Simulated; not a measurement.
# GeH8O2 (built from SMILES O.O.[GeH4]): a barrier at many levels of theory

How high is the barrier of this step (Ge1–O7 formed, H2–H8 formed, H6–O9 formed, Ge1–H2 broken, H6–O7 broken, H8–O9 broken), and how far do cheaper methods land from CCSD(T)?

Program: an electronic-structure code, Gaussian basis. Level of theory: single points in def2-TZVPP on PBE0-D4/def2-TZVP structures. These are calculated values, not measurements.

Levels: SPW92, PBE-D4, BLYP-D4, r2SCAN-D4, B97M-V, PBE0-D4, B3LYP-D4, r2SCAN0-D4, BHLYP-D4, CAM-B3LYP-D4, wB97X-V, wB97M-V, B2PLYP, PBE-QIDH, RPA on PBE, Hartree-Fock, MP2, CCSD, CCSD(T). The reference is CCSD(T) at the basis limit, from triple and quadruple zeta. Zero-point energies come from PBE0-D4 vibrations.

Cores are frozen in the correlated methods. Filled d shells of the heavier atoms are correlated. B3LYP uses VWN-RPA correlation. B2PLYP carries no dispersion term here.

33 further runs of the same task are left out: 33 set aside as unsound or not needed.

### Step 1. The three structures

Charge 0, multiplicity 1. The folders r, ts and p hold the start, the saddle and the end; their coordinates stand in the first inputs.

```csv
pair,r (Å),ts (Å),p (Å)
Ge1–O7,3.186,1.953,1.798
H2–H8,2.136,1.080,0.750
H6–O9,1.894,1.178,0.970
Ge1–H2,1.540,1.851,3.865
H6–O7,0.970,1.217,1.877
H8–O9,0.963,1.156,2.477
```

### Step 2. wB97M-V/def2-TZVPP

r/in.yaml reads:

```yaml
crystal:
  periodic: [false, false, false]
  atoms:
    - {symbol: Ge, position_ang: [-0.575456, -0.564523, -1.684671]}
    - {symbol: H, position_ang: [-0.467568, -1.267856, -0.318575]}
    - {symbol: H, position_ang: [-0.789508, -1.668448, -2.738985]}
    - {symbol: H, position_ang: [-1.770776, 0.386874, -1.693794]}
    - {symbol: H, position_ang: [0.735399, 0.162402, -1.998414]}
    - {symbol: H, position_ang: [0.309863, 1.097612, 1.177196]}
    - {symbol: O, position_ang: [-0.128038, 1.677843, 0.534600]}
    - {symbol: H, position_ang: [0.738320, -1.080531, 1.434375]}
    - {symbol: O, position_ang: [0.963698, -0.422257, 2.099736]}
    - {symbol: H, position_ang: [0.522737, 2.344381, 0.307067]}
    - {symbol: H, position_ang: [0.461330, -0.665396, 2.881365]}
basis:
  gaussian: {orbitals: def2-TZVPP}
hamiltonian: {xc: {name: wB97M-V}}
```

ts/in.yaml reads:

```yaml
crystal:
  periodic: [false, false, false]
  atoms:
    - {symbol: Ge, position_ang: [-0.433210, -0.031491, -1.290022]}
    - {symbol: H, position_ang: [-0.458993, -1.215784, 0.132314]}
    - {symbol: H, position_ang: [0.468408, -1.070555, -1.990786]}
    - {symbol: H, position_ang: [-1.949718, -0.276799, -1.394017]}
    - {symbol: H, position_ang: [-0.206933, 1.259154, -2.169708]}
    - {symbol: H, position_ang: [0.597513, 0.436954, 1.150904]}
    - {symbol: O, position_ang: [0.206869, 1.072447, 0.188970]}
    - {symbol: H, position_ang: [0.114255, -1.050905, 1.032093]}
    - {symbol: O, position_ang: [0.748852, -0.510955, 1.833821]}
    - {symbol: H, position_ang: [0.693572, 1.837222, -0.129455]}
    - {symbol: H, position_ang: [0.219387, -0.449191, 2.635784]}
basis:
  gaussian: {orbitals: def2-TZVPP}
hamiltonian: {xc: {name: wB97M-V}}
```

p/in.yaml reads:

```yaml
crystal:
  periodic: [false, false, false]
  atoms:
    - {symbol: Ge, position_ang: [-0.372173, 0.547527, -1.479441]}
    - {symbol: H, position_ang: [-0.466917, -2.812952, 0.427071]}
    - {symbol: H, position_ang: [0.478018, -0.647470, -1.936487]}
    - {symbol: H, position_ang: [-1.674177, 0.116671, -0.805788]}
    - {symbol: H, position_ang: [-0.618326, 1.515186, -2.650603]}
    - {symbol: H, position_ang: [0.572190, 0.431187, 1.392207]}
    - {symbol: O, position_ang: [0.502945, 1.442212, -0.188073]}
    - {symbol: H, position_ang: [-0.224864, -2.266163, 0.879332]}
    - {symbol: O, position_ang: [0.524468, -0.240178, 2.090898]}
    - {symbol: H, position_ang: [1.348076, 1.791097, -0.479621]}
    - {symbol: H, position_ang: [-0.069240, 0.122984, 2.750405]}
basis:
  gaussian: {orbitals: def2-TZVPP}
hamiltonian: {xc: {name: wB97M-V}}
```

No record of the launch command was kept for these runs.

Further steps of the session: CCSD(T)/def2-TZVPP; MP2/def2-QZVPP; Vibrations of the start structure; Vibrations of the end structure.

**Question.** What will these runs give? Wanted: barrier, CCSD(T)/CBS; reverse barrier, CCSD(T)/CBS; step energy, CCSD(T)/CBS; barrier with zero-point energy; step energy with zero-point energy; imaginary mode at the saddle; largest T1 diagnostic.

The runs gave:

```
                          quantity       value
              barrier, CCSD(T)/CBS    2.168 eV
      reverse barrier, CCSD(T)/CBS    2.092 eV
          step energy, CCSD(T)/CBS   +0.076 eV
    barrier with zero-point energy    2.072 eV
step energy with zero-point energy   -0.043 eV
      imaginary mode at the saddle  1388i cm⁻¹
             largest T1 diagnostic       0.012
```

Among the functionals BHLYP-D4 lands nearest to CCSD(T)/CBS (+0.020 eV) and SPW92 farthest (-1.105 eV). Mean unsigned error by rung: LDA 1.105, GGA 0.501, meta-GGA 0.373, hybrid 0.225, range-separated hybrid 0.160, double hybrid 0.163 eV. PBE-D4 gives a barrier 0.589 eV too low, outside chemical accuracy (1 kcal/mol, 0.043 eV). Every functional without exact exchange puts the barrier too low, the usual mark of self-interaction error, which favours the spread-out density of a saddle. The barrier rises with the share of exact exchange, from BLYP-D4 through B3LYP-D4 to BHLYP-D4 (-0.414, -0.242, +0.020 eV). Hartree-Fock, with no correlation, is off by +0.715 eV. Zero-point motion lowers the barrier by 0.097 eV.

Time and hardware: 173 of the runs behind this (inputs of 2 to 11 atoms) needed 0.05 s to 1.8 min of wall time each (median 0.65 s), on 4 threads (processor not recorded). Of these: BLYP-D4/def2-TZVPP (9 runs, 2 to 11 atoms), 0.1 to 1.4 s each; B3LYP-D4/def2-TZVPP (9 runs, 2 to 11 atoms), 0.1 to 1.6 s each; PBE0-D4/def2-TZVP relaxation (6 runs, 2 to 6 atoms), 0.1 to 2.7 s each; wB97X-V/def2-TZVPP (9 runs, 2 to 11 atoms), 0.15 to 4.4 s each; CCSD(T)/def2-TZVPP (9 runs, 2 to 11 atoms), 0.1 to 93 s each; PBE0-D4/def2-TZVP (2 runs, 11 atoms), 48 to 54 s each. The times give a sense of scale, and aren't a controlled comparison. The program was a development build.
